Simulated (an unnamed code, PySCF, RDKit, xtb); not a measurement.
# BCPO: from the formula to a structure, part 2 of 2

Task: start from the formula BCPO, draw up candidate structures, narrow them down in stages, and characterise the one that lies lowest at 600 K.

xtb, the unnamed code and PySCF; isolated molecules.

## 13. Frequencies after a tight-binding relaxation (GFN2-xTB)

File start.xyz:

```xyz
4
c566
C      0.000000     0.000000    -0.660015
B      0.000000     0.000000     0.829749
O      0.000000     0.000000     2.036834
P      0.000000     0.000000    -2.206569
```

Command:

```bash
$ xtb start.xyz --gfn 2 --ohess tight
```

Standard output, cut to the lines that bear on the results:

```text
* xtb version 6.7.1
[...]
          :  # basis functions                  22          :
[...]
          :  # electrons                        18          :
[...]
          :  Hamiltonian                  GFN2-xTB          :
[...]
          :  net charge                          0          :
          :  unpaired electrons                  0          :
[...]
   *** convergence criteria satisfied after 12 iterations ***
[...]
   *** GEOMETRY OPTIMIZATION CONVERGED AFTER 4 ITERATIONS ***
[...]
   *** convergence criteria satisfied after 3 iterations ***
[...]
         ::                     SUMMARY                     ::
         :::::::::::::::::::::::::::::::::::::::::::::::::::::
         :: total energy              -9.943271366292 Eh    ::
         :: gradient norm              0.000644276716 Eh/a0 ::
         :: HOMO-LUMO gap              3.528746513784 eV    ::
         ::.................................................::
         :: SCC energy               -10.087625174998 Eh    ::
         :: -> isotropic ES            0.045215100029 Eh    ::
         :: -> anisotropic ES          0.000630544593 Eh    ::
         :: -> anisotropic XC          0.000701457650 Eh    ::
         :: -> dispersion             -0.002251262043 Eh    ::
         :: repulsion energy           0.144353808705 Eh    ::
         :: add. restraining           0.000000000000 Eh    ::
         :: total charge               0.000000000000 e     ::
         :::::::::::::::::::::::::::::::::::::::::::::::::::::
[...]
         9        2.0000           -0.4190361             -11.4026 (HOMO)
        10                         -0.2893571              -7.8738 (LUMO)
[...]
     #   Z          covCN         q      C6AA      α(0)
     1   6 C        1.835    -0.135    34.983     9.555
     2   5 B        1.705     0.370    33.727    12.238
Molecule has the following symmetry elements: (Cinf) (sigma)
It seems to be the Cinfv point group
     3   8 O        0.789    -0.380    21.321     6.189
     4  15 P        0.939     0.146   179.710    24.915
[...]
          | TOTAL ENERGY               -9.943271366289 Eh   |
          | TOTAL ENTHALPY             -9.925320637726 Eh   |
          | TOTAL FREE ENERGY          -9.955644971379 Eh   |
          | GRADIENT NORM               0.000644277507 Eh/α |
[...]
```

## 14. Electronic excitations (TD-CAM-B3LYP/def2-SVPD)

An in-house driver calls PySCF's response routines at TD-CAM-B3LYP/def2-SVPD; it has no typed input.

Standard output:

```text
coarse grid: 4888 points
cycle   1  E = -479.0523797537  dE =  4.912e-01  |g| = 8.281e-01  |ddm| = 3.422e+00
cycle   2  E = -478.4923987468  dE =  5.600e-01  |g| = 1.809e+00  |ddm| = 1.919e+00
cycle   3  E = -479.2084363918  dE = -7.160e-01  |g| = 7.184e-02  |ddm| = 1.235e+00
cycle   4  E = -479.2083224705  dE =  1.139e-04  |g| = 8.276e-02  |ddm| = 1.681e-01
cycle   5  E = -479.2100486012  dE = -1.726e-03  |g| = 2.160e-02  |ddm| = 8.976e-02
cycle   6  E = -479.2101939789  dE = -1.454e-04  |g| = 4.955e-03  |ddm| = 3.147e-02
cycle   7  E = -479.2102012670  dE = -7.288e-06  |g| = 3.594e-04  |ddm| = 9.041e-03
final grid: 45552 points
cycle   8  E = -479.2801397077  dE = -1.334e-05  |g| = 3.075e-03  |ddm| = 2.617e-02
cycle   9  E = -479.2801358349  dE =  3.873e-06  |g| = 5.620e-03  |ddm| = 5.726e-03
cycle  10  E = -479.2801418817  dE = -6.047e-06  |g| = 2.852e-04  |ddm| = 3.760e-03
cycle  11  E = -479.2801418808  dE =  9.305e-10  |g| = 3.151e-04  |ddm| = 8.575e-04
cycle  12  E = -479.2801419092  dE = -2.835e-08  |g| = 1.028e-04  |ddm| = 3.780e-04
cycle  13  E = -479.2801419118  dE = -2.600e-09  |g| = 6.903e-06  |ddm| = 1.295e-04
cycle  14  E = -479.2801419118  dE = -2.046e-11  |g| = 1.653e-06  |ddm| = 2.551e-05
converged SCF energy = -479.2801419118

Static polarisability (au): isotropic 50.660, principal 35.241 35.241 81.499

Singlet excitations
state   eV       nm        f      main configurations
  1   3.9249    315.9   0.00000   H-1->L+1 0.43, H->L 0.43
  2   4.2589    291.1   0.00000   H-1->L 0.48, H->L+1 0.48
  3   4.2589    291.1   0.00000   H->L 0.48, H-1->L+1 0.48
  4   6.6193    187.3   0.00000   H-3->L+1 0.36, H-2->L 0.36, H-2->L+1 0.09
  5   6.7918    182.5   0.02594   H-4->L+1 0.93
  6   6.7918    182.5   0.02594   H-4->L 0.93
  7   6.8078    182.1   0.00000   H-2->L+1 0.45, H-3->L 0.45
  8   6.8078    182.1   0.00000   H-2->L 0.45, H-3->L+1 0.45

Triplet excitations (Tamm-Dancoff, eV): 3.0486 3.4336 3.4336
```

The roots found:

```
excited state  energy (eV)  strength
            1        3.925    0.0000
            2        4.259    0.0000
            3        4.259    0.0000
            4        6.619    0.0000
            5        6.792    0.0259
            6        6.792    0.0259
            7        6.808    0.0000
            8        6.808    0.0000
```

## 15. NMR shieldings (GIAO PBE0/pcSseg-1)

An in-house driver calls PySCF's response routines at GIAO PBE0/pcSseg-1; it has no typed input.

Standard output:

```text
coarse grid: 4888 points
cycle   1  E = -479.0230674021  dE =  5.275e-01  |g| = 8.476e-01  |ddm| = 2.142e+00
cycle   2  E = -477.5285515504  dE =  1.495e+00  |g| = 2.445e+00  |ddm| = 2.059e+00
cycle   3  E = -479.1726153080  dE = -1.644e+00  |g| = 1.884e-01  |ddm| = 1.747e+00
cycle   4  E = -479.1714233839  dE =  1.192e-03  |g| = 2.185e-01  |ddm| = 2.739e-01
cycle   5  E = -479.1807949490  dE = -9.372e-03  |g| = 1.004e-01  |ddm| = 2.086e-01
cycle   6  E = -479.1840886550  dE = -3.294e-03  |g| = 1.593e-02  |ddm| = 8.940e-02
cycle   7  E = -479.1841450257  dE = -5.637e-05  |g| = 2.707e-03  |ddm| = 9.248e-03
cycle   8  E = -479.1841465874  dE = -1.562e-06  |g| = 4.845e-04  |ddm| = 1.722e-03
final grid: 45552 points
cycle   9  E = -479.2181199544  dE =  1.287e-05  |g| = 1.352e-02  |ddm| = 1.380e-02
cycle  10  E = -479.2179238641  dE =  1.961e-04  |g| = 3.312e-02  |ddm| = 2.348e-02
cycle  11  E = -479.2181550269  dE = -2.312e-04  |g| = 2.262e-03  |ddm| = 1.828e-02
cycle  12  E = -479.2181565059  dE = -1.479e-06  |g| = 4.768e-04  |ddm| = 2.078e-03
cycle  13  E = -479.2181565693  dE = -6.340e-08  |g| = 7.918e-05  |ddm| = 3.898e-04
cycle  14  E = -479.2181565708  dE = -1.423e-09  |g| = 2.035e-05  |ddm| = 7.118e-05
cycle  15  E = -479.2181565708  dE = -8.231e-11  |g| = 4.533e-06  |ddm| = 1.550e-05
converged SCF energy = -479.2181565708

GIAO shielding tensors (ppm)
atom      isotropic    diamagn.    paramagn.     s11        s22        s33       span
  0 C       17.025     265.816    -248.790   -117.609   -117.609    286.294    403.902
  1 B       93.635     205.473    -111.839     28.539     28.539    223.825    195.286
  2 O       66.213     394.125    -327.912   -106.749   -106.749    412.136    518.885
  3 P      203.300     969.010    -765.710   -178.937   -178.937    967.776   1146.713
```

Isotropic shieldings, averaged over atoms that the bond graph makes equivalent (absolute, not shifts):

```
atoms  shielding (ppm)
   C1             17.0
   B2             93.6
   O3             66.2
   P4            203.3
```

## 16. The cation at the same geometry (PBE0/def2-TZVPD)

File input.yaml:

```yaml
crystal:
  periodic: [false, false, false]
  atoms:
    - {symbol: C, position_ang: [0.000000, 0.000000, -0.660015]}
    - {symbol: B, position_ang: [0.000000, 0.000000, 0.829749]}
    - {symbol: O, position_ang: [0.000000, 0.000000, 2.036834]}
    - {symbol: P, position_ang: [0.000000, 0.000000, -2.206569]}
basis:
  gaussian:
    orbitals: def2-TZVPD
total_charge: 1
magnetization:
  spin_polarized: true
  initial_magnetization: 1
hamiltonian:
  xc: {name: PBE0}
```

Command:

```bash
$ dft run input.yaml --threads 1 --pin off --max-ram 2610MiB --events-out events.jsonl --progress --plain --runs-dir runs
```

Standard output:

```text
Warning: RAYON_NUM_THREADS=1 ignored (pool sized by the plan → 1); use --threads N
[... 2 set-up lines as earlier in the session ...]
  parameter a = 0.25
  parameter kappa = 0.804
  parameter beta = 0.06672455060314922
  exchange = (1 - a)*pbe_x(kappa = kappa, mu = beta*pi^2/3) + a*exact_x
  correlation = pbe_c(beta = beta)
815 factors; their error is unknown
mean field evaluation 1: about -12996.8920 eV, gradient 8.1e1 eV
mean field evaluation 2: about -12589.0008 eV, gradient 2.0e2 eV
mean field evaluation 4: about -13016.5596 eV, gradient 5.4e1 eV
mean field evaluation 8: about -13031.3801 eV, gradient 2.0e0 eV
mean field evaluation 16: about -13031.4470 eV, gradient 9.2e-3 eV
mean field evaluation 32: about -13029.1634 eV, gradient 2.9e-1 eV
mean field -13031.44700293 eV, -478.8968443257 hartree, gradient 3.7e-5 eV, S^2 0.773503; 2 other end points of the search recorded, 0 dependent functions left out
reference -13031.44703743 eV, -478.8968455935 hartree; 17, 16 occupied and 140, 141 virtual orbitals, 815 factors
Total energy: -13031.44703743 eV, -478.8968455935 hartree
```

Run time: 30 s. Hardware: 1 thread of Intel Xeon at 2.50GHz (Skylake/Cascade Lake), shared host.

Difference from the parent: 11.13 eV.

## 17. The anion at the same geometry (PBE0/def2-TZVPD)

input.yaml: that of step 16 with these lines changed.

```diff
@@ -10,3 +10,2 @@
     orbitals: def2-TZVPD
-total_charge: 1
 magnetization:
@@ -16 +15,4 @@
   xc: {name: PBE0}
+total_charge: -1
+scf:
+  lower_state_search: "off"
```

Command:

```bash
$ dft run input.yaml --threads 1 --pin off --max-ram 2610MiB --events-out events.jsonl --progress --plain --runs-dir runs
```

Standard output, cut to the lines that bear on the results:

```text
Warning: RAYON_NUM_THREADS=1 ignored (pool sized by the plan → 1); use --threads N
[... 2 set-up lines as earlier in the session ...]
[...]
815 factors; their error is unknown
[...]
mean field -13043.53729164 eV, -479.3411542407 hartree, gradient 5.0e-6 eV, S^2 0.755656; 0 other end points of the search recorded, 0 dependent functions left out
reference -13043.53732331 eV, -479.3411554045 hartree; 18, 17 occupied and 139, 140 virtual orbitals, 815 factors
Total energy: -13043.53732331 eV, -479.3411554045 hartree
Checks for a lower state left out: stability, starts, cluster_reference, orbital_swaps, neighbouring_geometries, increment
```

Wall time 8.1 s (1 thread of Intel Xeon at 2.50GHz (Skylake/Cascade Lake), shared host).

Parent less the species with the added electron: 0.96 eV.

## 18. The triplet at the same geometry (PBE0/def2-TZVPD)

File input.yaml:

```yaml
crystal:
  periodic: [false, false, false]
  atoms:
    - symbol: C
      position_ang: [0.000000, 0.000000, -0.660015]
    - symbol: B
      position_ang: [0.000000, 0.000000, 0.829749]
    - symbol: O
      position_ang: [0.000000, 0.000000, 2.036834]
    - symbol: P
      position_ang: [0.000000, 0.000000, -2.206569]
basis:
  gaussian:
    orbitals: def2-TZVPD
hamiltonian:
  xc: pbe0
magnetization:
  spin_polarized: true
  initial_magnetization: 2
```

Command:

```bash
$ dft run input.yaml --threads 1 --pin off --max-ram 2610MiB --events-out events.jsonl --progress --plain --runs-dir runs
```

Standard output, cut to the lines that bear on the results:

```text
Warning: RAYON_NUM_THREADS=1 ignored (pool sized by the plan → 1); use --threads N
[... 7 set-up lines as earlier in the session ...]
815 factors; their error is unknown
mean field evaluation 1: about -13030.7592 eV, gradient 4.5e1 eV
mean field evaluation 2: about -12938.7377 eV, gradient 1.2e2 eV
mean field evaluation 4: about -13038.4010 eV, gradient 1.4e1 eV
mean field evaluation 8: about -13039.4019 eV, gradient 1.3e-1 eV
mean field evaluation 16: about -13039.4426 eV, gradient 2.1e-3 eV
mean field -13039.44264168 eV, -479.1906786299 hartree, gradient 1.0e-5 eV, S^2 2.014062; 1 other end points of the search recorded, 0 dependent functions left out
reference -13039.44267628 eV, -479.1906799015 hartree; 18, 16 occupied and 139, 141 virtual orbitals, 815 factors
Total energy: -13039.44267628 eV, -479.1906799015 hartree
```

It took 14 s on 1 thread of Intel Xeon at 2.50GHz (Skylake/Cascade Lake), shared host.

It lies 3.14 eV above the singlet.

## 19. Stability of the closed-shell solution (PBE0/def2-SVP)

start.xyz: that of step 13 with these lines changed.

```diff
@@ -1,3 +1,3 @@
 4
-c566
+
 C      0.000000     0.000000    -0.660015
```

File job.py:

```python
from pyscf import gto, dft

system = gto.M(
    atom='start.xyz',
    max_memory=1860,
    basis='def2-svp',
    charge=0,
    verbose=3,
)

mf = dft.RKS(system)
mf.xc = 'pbe0'
mf = mf.density_fit(auxbasis='def2-universal-jkfit')
mf.max_cycle = 100
mf.grids.level = 3
mf.kernel()
if not mf.converged:
    mf = mf.newton().run(mf.mo_coeff, mf.mo_occ)

e_tot = mf.e_tot
print('E(%s) = %.9f' % ('PBE0', e_tot))
mo_i, mo_e, stable_i, stable_e = mf.stability(internal=True, external=True, return_status=True)
print('stable: internal', stable_i, 'external', stable_e)
```

Command:

```bash
$ OMP_NUM_THREADS=1 python job.py
```

Standard output:

```text
converged SCF energy = -479.032995209218
E(PBE0) = -479.032995209
<class 'pyscf.df.df_jk.DFRKS'> wavefunction is stable in the internal stability analysis
<class 'pyscf.df.df_jk.DFRKS'> wavefunction is stable in the real -> complex stability analysis
<class 'pyscf.df.df_jk.DFRKS'> wavefunction is stable in the RHF/RKS -> UHF/UKS stability analysis
stable: internal True external True
```

## 20. Results

What follows sums up all 2 parts.

```
                                                       quantity                                                                    value
                                         lowest structure found                                                     O=BC#P, singlet, C∞v
                                                  next finalist                         O=[C+][B-]#P, singlet, 44.5 kcal/mol higher in G
                      share at equilibrium, among the finalists                                                                  100.0 %
                                                         funnel  32 starts, 18 minima at GFN2-xTB, 6 screening runs, 3 relaxed, 2 ranked
harmonic wavenumbers, lowest and highest (PBE0-D3(BJ)/def2-SVP)                                                        177 and 2100 cm⁻¹
                            rotational constants, same geometry                                                              0.0793 cm⁻¹
                                dipole moment (PBE0/def2-TZVPD)                                                                   3.96 D
                                  HOMO energy (PBE0/def2-TZVPD)                                                                 -8.95 eV
                                  LUMO energy (PBE0/def2-TZVPD)                                                                 -2.99 eV
                                HOMO–LUMO gap (PBE0/def2-TZVPD)                                                                  5.96 eV
                     lowest excitation (TD-CAM-B3LYP/def2-SVPD)                                                      3.92 eV (f = 0.000)
            lowest triplet excitation, same level, Tamm-Dancoff                                                                  3.05 eV
                                     vertical ionisation energy                                                                 11.13 eV
                                     vertical electron affinity                                                                  0.96 eV
                                  vertical triplet less singlet                                                                 +3.14 eV
```

The lowest structure found is `O=BC#P`. The margin of 44.5 kcal/mol over the next finalist is beyond the usual error of the last level; it says nothing of structures that weren't ranked. GFN2-xTB, HF/STO-3G, r2SCAN-D4/def2-SVP, PBE0-D3(BJ)/def2-SVP, HF/def2-TZVPP and MP2/def2-TZVPP already put its bonding pattern lowest among the structures in one piece. A large T1 diagnostic among the finalists warns that one reference determinant may not suffice. It concerns: the winner; the finalist O=[C+][B-]#P (singlet). One minimum inside the window was never screened. The search is not exhaustive (a finite list of starts, one conformer a finalist), so a lower isomer can't be ruled out. The lowest isomer need not be the one that is made and kept in a bottle, which depends on barriers.
